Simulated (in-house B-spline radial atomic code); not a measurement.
# Rg³⁺: excited configurations

How much energy does it take to promote electrons of Rg³⁺ to other shells? Each configuration is solved by itself and compared with the reference.

The numbers are computed with in-house B-spline radial atomic code version 1 (scalar-relativistic (spin-free one-electron X2C) BHandHLYP, spin-polarised, spherical density, exact exchange averaged over the configuration, Fermi nucleus, basis-set limit), except any that are marked as measured or tabulated.

### 1 The system

| Property | Result |
| --- | --- |
| element | roentgenium (Z = 111) |
| charge | +3 |
| electrons | 108 |
| configuration | [Rn] 5f14 6d6 7s2 |
| Hamiltonian | scalar-relativistic (X2C) |
| nucleus | Fermi, rms radius 6.052 fm |

Outer shells as boxes (Hund's rule):

[Rn] 5f14 6d6 7s2
```
[Rn] core
5f [↑↓][↑↓][↑↓][↑↓][↑↓][↑↓][↑↓]
6d [↑↓][↑ ][↑ ][↑ ][↑ ]
7s [↑↓]
```

Where spins are not typed, each open shell is filled with up spins first.

The configuration is taken from the isoelectronic series, and need not be the lowest at this charge.

### 2 The base configuration

The run's settings:

```ini
Z = 111
electrons = 108.0
configuration = [Rn] 5f14 6d6 7s2
hamiltonian = x2c
method = bhandhlyp
spin_polarised = True
nucleus = fermi
rms_radius = 6.0522139476378785
mass_number = 282
atomic_mass = 282.169343
speed_of_light = 137.035999084
exact_exchange = averaged over the configuration
```

Run with:

```
> python run_scf.py task.json out
```

One command runs all members of the session, one after another, from task.json.

From the run's result record (rounded, not every field):

```text
{
  "status": "converged",
  "scf [iteration, energy, orbital gradient]": [
    [1, -45875.9922886, 3.11],
    [2, -45884.4504078, 0.308],
    [3, -45885.1496946, 0.12],
    [4, -45885.2298889, 0.0474],
    [5, -45885.2392042, 0.0115],
    [6, -45885.2403847, 0.00135],
    [7, -45885.2404048, 0.00017],
    [8, -45885.2404055, 5.8e-05],
    [9, -45885.2404056, 3.58e-06],
    [10, -45885.2404056, 1.45e-07]
  ],
  "energy [hartree]": {"total": -45885.2404056, "kinetic": 64831.1820736, "nuclear": -126404.102221, "coulomb": 16388.6102441, "exact_exchange": -344.307986527, "xc": -356.622516},
  "orbitals [hartree, bohr; first row names the columns]": [
    ["name", "occ", "eps", "<r>", "<r^2>", "<1/r>", "r_max"],
    ["1s up", 1.0, -6871.2261, 0.0089262, 0.00012126, 227.47, 0.0042499],
    ["1s down", 1.0, -6871.2264, 0.0089262, 0.00012126, 227.47, 0.0042499],
    ["2s up", 1.0, -1396.0169, 0.040629, 0.0020371, 56.794, 0.034627],
    ["2s down", 1.0, -1396.0075, 0.040629, 0.0020371, 56.794, 0.034626],
    ["2p up", 3.0, -1074.5144, 0.040821, 0.0020724, 32.449, 0.030984],
    ["2p down", 3.0, -1074.5043, 0.040821, 0.0020724, 32.45, 0.030984],
    ["3s up", 1.0, -376.05763, 0.10838, 0.013634, 19.007, 0.1011],
    ["3s down", 1.0, -376.05447, 0.10837, 0.013634, 19.007, 0.1011],
    ["3p up", 3.0, -289.61712, 0.11677, 0.015976, 12.729, 0.10811],
    ["3p down", 3.0, -289.61369, 0.11677, 0.015975, 12.729, 0.10811],
    ["3d up", 5.0, -228.83126, 0.10937, 0.013982, 10.955, 0.090289],
    ["3d down", 5.0, -228.8235, 0.10937, 0.013983, 10.954, 0.090292],
    ["4s up", 1.0, -108.68061, 0.23296, 0.061504, 7.8033, 0.22454],
    ["4s down", 1.0, -108.67137, 0.23296, 0.061507, 7.8028, 0.22455],
    ["4p up", 3.0, -80.414884, 0.25837, 0.076034, 5.7233, 0.24808],
    ["4p down", 3.0, -80.406836, 0.25837, 0.076033, 5.7231, 0.24809],
    ["4d up", 5.0, -57.467306, 0.26937, 0.083484, 4.9608, 0.25298],
    ["4d down", 5.0, -57.45549, 0.26939, 0.083491, 4.9604, 0.253],
    ["5s up", 1.0, -29.190867, 0.46358, 0.24053, 3.4832, 0.44892],
    ["5s down", 1.0, -29.167614, 0.46365, 0.24061, 3.4829, 0.44891],
    ["5p up", 3.0, -19.739418, 0.52994, 0.31533, 2.6747, 0.50804],
    ["5p down", 3.0, -19.717545, 0.53012, 0.31553, 2.6734, 0.50814],
    ["4f up", 7.0, -37.080119, 0.2564, 0.075776, 4.565, 0.2133],
    ["4f down", 7.0, -37.073377, 0.25639, 0.075767, 4.5652, 0.2133],
    ["5d up", 5.0, -11.433633, 0.60402, 0.41335, 2.2305, 0.56351],
    ["5d down", 5.0, -11.410395, 0.60419, 0.41346, 2.229, 0.56387],
    ["6s up", 1.0, -6.4150548, 0.95935, 1.026, 1.4994, 0.8986],
    ["6s down", 1.0, -6.3297788, 0.95157, 1.0091, 1.5162, 0.89499],
    ["6p up", 3.0, -3.8304466, 1.1799, 1.5569, 1.1222, 1.0777],
    ["6p down", 3.0, -3.6650811, 1.1685, 1.5278, 1.1377, 1.07],
    ["5f up", 7.0, -4.0328241, 0.73071, 0.62161, 1.7751, 0.62714],
    ["5f down", 7.0, -4.0055959, 0.72591, 0.61204, 1.784, 0.62662],
    ["6d up", 5.0, -1.6687094, 1.6034, 2.9114, 0.79886, 1.3878],
    ["6d down", 1.0, -1.5570493, 1.6259, 3.0069, 0.79066, 1.3895],
    ["7s up", 1.0, -1.5070121, 2.1622, 5.2053, 0.61164, 1.9798],
    ["7s down", 1.0, -1.4214204, 2.2235, 5.4991, 0.58601, 2.0123]
  ],
  "sum_r [bohr^k]": {"-1": 1236.621, "1": 53.98386, "2": 57.45549}
}
```

Run time: 0.52 s. Hardware: 1 thread, shared host.

### 3 [Rn] 5f14 6d5 7s2 8s1

Settings: those of step 2 with these lines changed.

```diff
@@ -2,3 +2,3 @@
 electrons = 108.0
-configuration = [Rn] 5f14 6d6 7s2
+configuration = [Rn] 5f14 6d5 7s2 8s1
 hamiltonian = x2c
```

Result record:

```text
{
  "status": "converged",
  "iterations": 10,
  "energy [hartree]": {"total": -45884.3119186, "kinetic": 64831.1021552, "nuclear": -126373.659391, "coulomb": 16358.9924017, "exact_exchange": -344.306371928, "xc": -356.440712969},
  "orbitals [hartree, bohr; first row names the columns]": [
    ["name", "occ", "eps", "<r>"],
    ["1s up", 1.0, -6871.5082, 0.0089262],
    ["1s down", 1.0, -6871.5076, 0.0089262],
    ["2s up", 1.0, -1396.3053, 0.040629],
    ["2s down", 1.0, -1396.2923, 0.040629],
    ["2p up", 3.0, -1074.8026, 0.040821],
    ["2p down", 3.0, -1074.789, 0.040821],
    ["3s up", 1.0, -376.34294, 0.10837],
    ["3s down", 1.0, -376.33809, 0.10837],
    ["3p up", 3.0, -289.90189, 0.11677],
    ["3p down", 3.0, -289.89701, 0.11677],
    ["3d up", 5.0, -229.11693, 0.10937],
    ["3d down", 5.0, -229.10642, 0.10937],
    ["4s up", 1.0, -108.96538, 0.23295],
    ["4s down", 1.0, -108.95231, 0.23296],
    ["4p up", 3.0, -80.698741, 0.25837],
    ["4p down", 3.0, -80.687631, 0.25837],
    ["4d up", 5.0, -57.751297, 0.26937],
    ["4d down", 5.0, -57.735314, 0.26939],
    ["5s up", 1.0, -29.476087, 0.46354],
    ["5s down", 1.0, -29.443872, 0.46365],
    ["5p up", 3.0, -20.023025, 0.52991],
    ["5p down", 3.0, -19.993219, 0.53014],
    ["4f up", 7.0, -37.363492, 0.2564],
    ["4f down", 7.0, -37.354256, 0.25638],
    ["5d up", 5.0, -11.716627, 0.60397],
    ["5d down", 5.0, -11.685035, 0.60413],
    ["6s up", 1.0, -6.7016951, 0.95808],
    ["6s down", 1.0, -6.5874509, 0.9486],
    ["6p up", 3.0, -4.1079921, 1.1742],
    ["6p down", 3.0, -3.8934338, 1.1605],
    ["5f up", 7.0, -4.3143115, 0.73023],
    ["5f down", 7.0, -4.2778942, 0.7242],
    ["6d up", 5.0, -1.909342, 1.5622],
    ["7s up", 1.0, -1.6904739, 2.0821],
    ["7s down", 1.0, -1.5793498, 2.1622],
    ["8s up", 1.0, -0.68210387, 4.3341]
  ],
  "sum_r [bohr^k]": {"-1": 1236.35, "1": 56.28354, "2": 73.42219},
  "energy_minus_base [hartree]": 0.928487002
}
```

It took 0.37 s on 1 thread, shared host.

energy_minus_base is the energy less that of the reference run.

### 4 Configuration [Xe] 4f14 5d9 5f14 6s2 6p6 6d6 7s2 8d1

Settings: those of step 3 with these lines changed.

```diff
@@ -2,3 +2,3 @@
 electrons = 108.0
-configuration = [Rn] 5f14 6d5 7s2 8s1
+configuration = [Xe] 4f14 5d9 5f14 6s2 6p6 6d6 7s2 8d1
 hamiltonian = x2c
```

Result record:

```text
{
  "status": "converged",
  "iterations": 10,
  "energy [hartree]": {"total": -45874.1513975, "kinetic": 64821.4536969, "nuclear": -126301.87173, "coulomb": 16305.1645365, "exact_exchange": -342.955800445, "xc": -355.942100573},
  "orbitals [hartree, bohr; first row names the columns]": [
    ["name", "occ", "eps", "<r>"],
    ["1s up", 1.0, -6872.164, 0.0089262],
    ["1s down", 1.0, -6872.1638, 0.0089262],
    ["2s up", 1.0, -1396.9699, 0.040628],
    ["2s down", 1.0, -1396.94, 0.040628],
    ["2p up", 3.0, -1075.4676, 0.040821],
    ["2p down", 3.0, -1075.435, 0.04082],
    ["3s up", 1.0, -376.95841, 0.10837],
    ["3s down", 1.0, -376.94478, 0.10837],
    ["3p up", 3.0, -290.51535, 0.11677],
    ["3p down", 3.0, -290.50027, 0.11676],
    ["3d up", 5.0, -229.73772, 0.10936],
    ["3d down", 5.0, -229.70911, 0.10937],
    ["4s up", 1.0, -109.55657, 0.23292],
    ["4s down", 1.0, -109.52227, 0.23295],
    ["4p up", 3.0, -81.284085, 0.25833],
    ["4p down", 3.0, -81.254094, 0.25833],
    ["4d up", 5.0, -58.335826, 0.2693],
    ["4d down", 5.0, -58.29346, 0.26947],
    ["5s up", 1.0, -30.024322, 0.46298],
    ["5s down", 1.0, -29.907967, 0.46274],
    ["5p up", 3.0, -20.544651, 0.52853],
    ["5p down", 3.0, -20.399781, 0.52865],
    ["4f up", 7.0, -37.947461, 0.2563],
    ["4f down", 7.0, -37.920644, 0.25624],
    ["5d up", 5.0, -12.200693, 0.60059],
    ["5d down", 4.0, -12.104615, 0.601],
    ["5f up", 7.0, -4.7339725, 0.71742],
    ["5f down", 7.0, -4.6311318, 0.71567],
    ["6s up", 1.0, -7.000436, 0.94764],
    ["6s down", 1.0, -6.8793151, 0.94171],
    ["6p up", 3.0, -4.3331166, 1.1554],
    ["6p down", 3.0, -4.1427904, 1.1473],
    ["6d up", 5.0, -2.0578114, 1.526],
    ["6d down", 1.0, -1.9318562, 1.5469],
    ["7s up", 1.0, -1.7913888, 2.0599],
    ["7s down", 1.0, -1.7001235, 2.1126],
    ["8d up", 1.0, -0.37739376, 7.0061]
  ],
  "sum_r [bohr^k]": {"-1": 1235.705, "1": 59.34132, "2": 107.8998},
  "energy_minus_base [hartree]": 11.089008
}
```

Wall time 0.46 s (1 thread, shared host).

(Continued in part 2 of 2.)
